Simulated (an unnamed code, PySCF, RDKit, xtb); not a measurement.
# CH5GaO2: from the formula to a structure, part 4 of 4

Given the formula CH5GaO2 and nothing else, which arrangement of the atoms is the most stable in the gas at 298.15 K, and what are its properties?

xtb, the unnamed code and PySCF; isolated molecules. The steps go on from the part before.

**16. Electronic excitations (TD-PBE0/def2-SVPD)**

An in-house driver calls PySCF's response routines at TD-PBE0/def2-SVPD; it has no typed input.

Log:

```text
coarse grid: 35320 points
cycle   1  E = -2115.4184155870  dE = -2.937e-01  |g| = 1.120e+00  |ddm| = 3.539e+00
cycle   2  E = -2114.8333422260  dE =  5.851e-01  |g| = 2.047e+00  |ddm| = 3.306e+00
cycle   3  E = -2115.6423047979  dE = -8.090e-01  |g| = 1.739e-01  |ddm| = 2.269e+00
cycle   4  E = -2115.6483537735  dE = -6.049e-03  |g| = 7.706e-02  |ddm| = 2.434e-01
cycle   5  E = -2115.6495728613  dE = -1.219e-03  |g| = 8.452e-03  |ddm| = 7.388e-02
cycle   6  E = -2115.6495844375  dE = -1.158e-05  |g| = 4.395e-03  |ddm| = 1.401e-02
cycle   7  E = -2115.6495875939  dE = -3.156e-06  |g| = 1.375e-03  |ddm| = 4.597e-03
final grid: 73776 points
cycle   8  E = -2115.6496202220  dE =  7.183e-07  |g| = 2.387e-03  |ddm| = 4.809e-03
cycle   9  E = -2115.6496175541  dE =  2.668e-06  |g| = 4.406e-03  |ddm| = 6.149e-03
cycle  10  E = -2115.6496213368  dE = -3.783e-06  |g| = 1.736e-04  |ddm| = 3.994e-03
cycle  11  E = -2115.6496213427  dE = -5.913e-09  |g| = 2.721e-05  |ddm| = 1.895e-04
cycle  12  E = -2115.6496213428  dE = -1.251e-10  |g| = 8.992e-06  |ddm| = 3.133e-05
converged SCF energy = -2115.6496213428

Static polarisability (au): isotropic 48.424, principal 39.400 49.417 56.454

Singlet excitations
state   eV       nm        f      main configurations
  1   6.5252    190.0   0.00001   H->L 0.95
  2   6.9495    178.4   0.16289   H-1->L 0.90
  3   7.1035    174.5   0.00351   H-1->L+1 0.75, H-2->L 0.23
  4   7.2056    172.1   0.00927   H->L+1 0.50, H-3->L 0.36
  5   7.2186    171.8   0.08550   H-2->L 0.64, H-1->L+1 0.23
  6   7.6969    161.1   0.00153   H-3->L+1 0.98
  7   7.7473    160.0   0.14938   H-3->L 0.54, H->L+1 0.37
  8   8.0297    154.4   0.09622   H-2->L+1 0.84

Triplet excitations (Tamm-Dancoff, eV): 6.2111 6.2664 6.5488
```

The roots found:

```
excited state  energy (eV)  strength
            1        6.525    0.0000
            2        6.949    0.1629
            3        7.104    0.0035
            4        7.206    0.0093
            5        7.219    0.0855
            6        7.697    0.0015
            7        7.747    0.1494
            8        8.030    0.0962
```

**17. NMR shieldings (GIAO PBE0/pcSseg-1)**

An in-house driver calls PySCF's response routines at GIAO PBE0/pcSseg-1; it has no typed input.

Log:

```text
coarse grid: 35320 points
cycle   1  E = -2115.5185969670  dE = -2.998e-01  |g| = 1.445e+00  |ddm| = 2.821e+00
cycle   2  E = -2114.8897500274  dE =  6.288e-01  |g| = 2.333e+00  |ddm| = 2.065e+00
cycle   3  E = -2115.7860063987  dE = -8.963e-01  |g| = 2.697e-01  |ddm| = 1.543e+00
cycle   4  E = -2115.7994393511  dE = -1.343e-02  |g| = 1.056e-01  |ddm| = 2.247e-01
cycle   5  E = -2115.8012415949  dE = -1.802e-03  |g| = 1.382e-02  |ddm| = 7.255e-02
cycle   6  E = -2115.8012771326  dE = -3.554e-05  |g| = 4.496e-03  |ddm| = 1.538e-02
cycle   7  E = -2115.8012798005  dE = -2.668e-06  |g| = 2.186e-03  |ddm| = 3.581e-03
final grid: 73776 points
cycle   8  E = -2115.8013059347  dE =  1.719e-06  |g| = 3.779e-03  |ddm| = 3.368e-03
cycle   9  E = -2115.8013000791  dE =  5.856e-06  |g| = 6.836e-03  |ddm| = 5.882e-03
cycle  10  E = -2115.8013085509  dE = -8.472e-06  |g| = 2.456e-04  |ddm| = 3.775e-03
cycle  11  E = -2115.8013085656  dE = -1.466e-08  |g| = 3.320e-05  |ddm| = 2.017e-04
cycle  12  E = -2115.8013085658  dE = -1.710e-10  |g| = 9.680e-06  |ddm| = 2.190e-05
converged SCF energy = -2115.8013085658

GIAO shielding tensors (ppm)
atom      isotropic    diamagn.    paramagn.     s11        s22        s33       span
  0 C      194.653     254.491     -59.838    191.954    192.696    199.310      7.356
  1 Ga    1369.673    2641.593   -1271.920   1173.212   1336.480   1599.326    426.114
  2 O      274.342     390.572    -116.230    192.364    308.002    322.661    130.297
  3 O      256.995     394.003    -137.008    156.494    295.335    319.157    162.663
  4 H       30.889      30.651       0.238     25.455     28.021     39.190     13.734
  5 H       30.947      30.022       0.925     25.733     27.897     39.209     13.476
  6 H       31.412      30.317       1.095     26.104     28.495     39.636     13.532
  7 H       29.226      29.588      -0.363     21.351     23.745     42.581     21.230
  8 H       29.015      32.192      -3.178     21.735     23.971     41.338     19.603
```

Isotropic shieldings, averaged over atoms that the bond graph makes equivalent (absolute, not shifts):

```
     atoms  shielding (ppm)
        C1            194.7
       Ga2           1369.7
    O3, O4            265.7
H5, H6, H7            31.08
    H8, H9            29.12
```

**18. The cation at the same geometry (PBE0/def2-TZVPD)**

File input.yaml:

```yaml
crystal:
  periodic: [false, false, false]
  atoms:
    - {symbol: C, position_ang: [0.779100, -0.472552, 0.648263]}
    - {symbol: Ga, position_ang: [-0.715443, -0.322728, -0.610781]}
    - {symbol: O, position_ang: [-1.735815, 1.146990, -0.630714]}
    - {symbol: O, position_ang: [-1.260240, -1.526244, -1.830620]}
    - {symbol: H, position_ang: [1.370101, 0.455187, 0.622447]}
    - {symbol: H, position_ang: [0.381127, -0.595767, 1.667508]}
    - {symbol: H, position_ang: [1.432562, -1.325652, 0.416742]}
    - {symbol: H, position_ang: [-2.445769, 1.105330, -1.284869]}
    - {symbol: H, position_ang: [-0.740941, -2.339039, -1.865632]}
basis:
  gaussian:
    orbitals: def2-TZVPD
total_charge: 1
magnetization:
  spin_polarized: true
  initial_magnetization: 1
hamiltonian:
  xc: pbe0
```

On the command line:

```console
$ dft run input.yaml --threads 2 --pin off --max-ram 4350MiB --events-out events.jsonl --progress --plain --runs-dir runs
```

Log, shortened:

```text
Warning: RAYON_NUM_THREADS=2 ignored (pool sized by the plan → 2); use --threads N
[... 2 set-up lines as earlier in the session ...]
[...]
1221 factors; their error is unknown
[...]
mean field -57571.64119857 eV, -2115.7187905876 hartree, gradient 8.4e-6 eV, S^2 0.767515; 6 other end points of the search recorded, 0 dependent functions left out
reference -57571.64123651 eV, -2115.7187919818 hartree; 29, 28 occupied and 187, 188 virtual orbitals, 1221 factors
Total energy: -57571.64123651 eV, -2115.7187919818 hartree
```

Run time: 33 s. Hardware: 2 threads of Intel Xeon 6975P-C (Granite Rapids), shared host; peak memory 1 GiB.

Difference from the parent: 10.64 eV.

**19. The anion at the same geometry (PBE0/def2-TZVPD)**

Edit input.yaml of step 18 so:

```diff
@@ -15,3 +15,3 @@
     orbitals: def2-TZVPD
-total_charge: 1
+total_charge: -1
 magnetization:
@@ -21 +21,3 @@
   xc: pbe0
+scf:
+  lower_state_search: off
```

On the command line:

```console
$ dft run input.yaml --threads 2 --pin off --max-ram 4350MiB --events-out events.jsonl --progress --plain --runs-dir runs
```

Log, shortened:

```text
Warning: RAYON_NUM_THREADS=2 ignored (pool sized by the plan → 2); use --threads N
[... 2 set-up lines as earlier in the session ...]
[...]
1221 factors; their error is unknown
[...]
mean field -57581.90649689 eV, -2116.0960333428 hartree, gradient 9.6e-6 eV, S^2 0.750638; 0 other end points of the search recorded, 0 dependent functions left out
reference -57581.90653430 eV, -2116.0960347173 hartree; 30, 29 occupied and 186, 187 virtual orbitals, 1221 factors
Total energy: -57581.90653430 eV, -2116.0960347173 hartree
Checks for a lower state left out: stability, starts, cluster_reference, orbital_swaps, neighbouring_geometries, increment
```

It took 6 s on 2 threads of Intel Xeon 6975P-C (Granite Rapids), shared host; peak memory 0.66 GiB.

Parent less the species with the added electron: -0.38 eV. The extra electron isn't bound at this geometry, so the number measures the basis, not the molecule.

**20. The triplet at the same geometry (PBE0/def2-TZVPD)**

Edit input.yaml of step 19 so:

```diff
@@ -13,11 +13,4 @@
 basis:
-  gaussian:
-    orbitals: def2-TZVPD
-total_charge: -1
-magnetization:
-  spin_polarized: true
-  initial_magnetization: 1
-hamiltonian:
-  xc: pbe0
-scf:
-  lower_state_search: off
+  gaussian: {orbitals: def2-TZVPD}
+magnetization: {spin_polarized: true, initial_magnetization: 2}
+hamiltonian: {xc: pbe0}
```

On the command line:

```console
$ dft run input.yaml --threads 2 --pin off --max-ram 4350MiB --events-out events.jsonl --progress --plain --runs-dir runs
```

Log, shortened:

```text
Warning: RAYON_NUM_THREADS=2 ignored (pool sized by the plan → 2); use --threads N
[... 2 set-up lines as earlier in the session ...]
[...]
1221 factors; their error is unknown
[...]
mean field -57576.12921861 eV, -2115.8837222819 hartree, gradient 9.7e-6 eV, S^2 2.010112; 6 other end points of the search recorded, 0 dependent functions left out
reference -57576.12926891 eV, -2115.8837241302 hartree; 30, 28 occupied and 186, 188 virtual orbitals, 1221 factors
Total energy: -57576.12926891 eV, -2115.8837241302 hartree
```

It took 41 s on 2 threads of Intel Xeon 6975P-C (Granite Rapids), shared host; peak memory 1 GiB.

It lies 6.16 eV above the singlet.

**21. Summary of results**

The summary covers parts 1 to 4.

```
                                                        quantity                                                                               value
                                          lowest structure found                                                    [CH3][Ga]([OH])[OH], singlet, C1
                                                   next finalist                              [CH3][Ga]([OH])[OH], singlet, 1.7 kcal/mol higher in G
                       share at equilibrium, among the finalists                                                                              94.3 %
                                                          funnel  33 starts, 22 minima at GFN2-xTB, 9 screening runs, 1 rescued, 3 relaxed, 3 ranked
harmonic wavenumbers, lowest and highest (B3LYP-D3(BJ)/def2-SVP)                                                                    26 and 3856 cm⁻¹
                             rotational constants, same geometry                                                        0.2091, 0.1671, 0.09453 cm⁻¹
                                 dipole moment (PBE0/def2-TZVPD)                                                                              2.29 D
                                   HOMO energy (PBE0/def2-TZVPD)                                                                            -8.52 eV
                                   LUMO energy (PBE0/def2-TZVPD)                                                                            -0.75 eV
                                 HOMO–LUMO gap (PBE0/def2-TZVPD)                                                                             7.77 eV
                           lowest excitation (TD-PBE0/def2-SVPD)                                                                 6.53 eV (f = 0.000)
                    strongest of the states computed, same level                                                                 6.95 eV (f = 0.163)
             lowest triplet excitation, same level, Tamm-Dancoff                                                                             6.21 eV
                                      vertical ionisation energy                                                                            10.64 eV
                                      vertical electron affinity                                  -0.38 eV (unbound: the value depends on the basis)
                                   vertical triplet less singlet                                                                            +6.16 eV
```

What this shows: The lowest structure found is `[CH3][Ga]([OH])[OH]`. The next finalist is drawn with the same bonds. GFN2-xTB, HF/STO-3G, r2SCAN-D4/def2-SVP, B3LYP-D3(BJ)/def2-SVP, HF/def2-SVP and MP2/def2-SVP already put its bonding pattern lowest among the structures in one piece. One minimum inside the window was never screened. Lowest found is not proven lowest: the search is finite, and each finalist counts with one conformer. Patterns outside the rules of the enumeration were met only by chance.
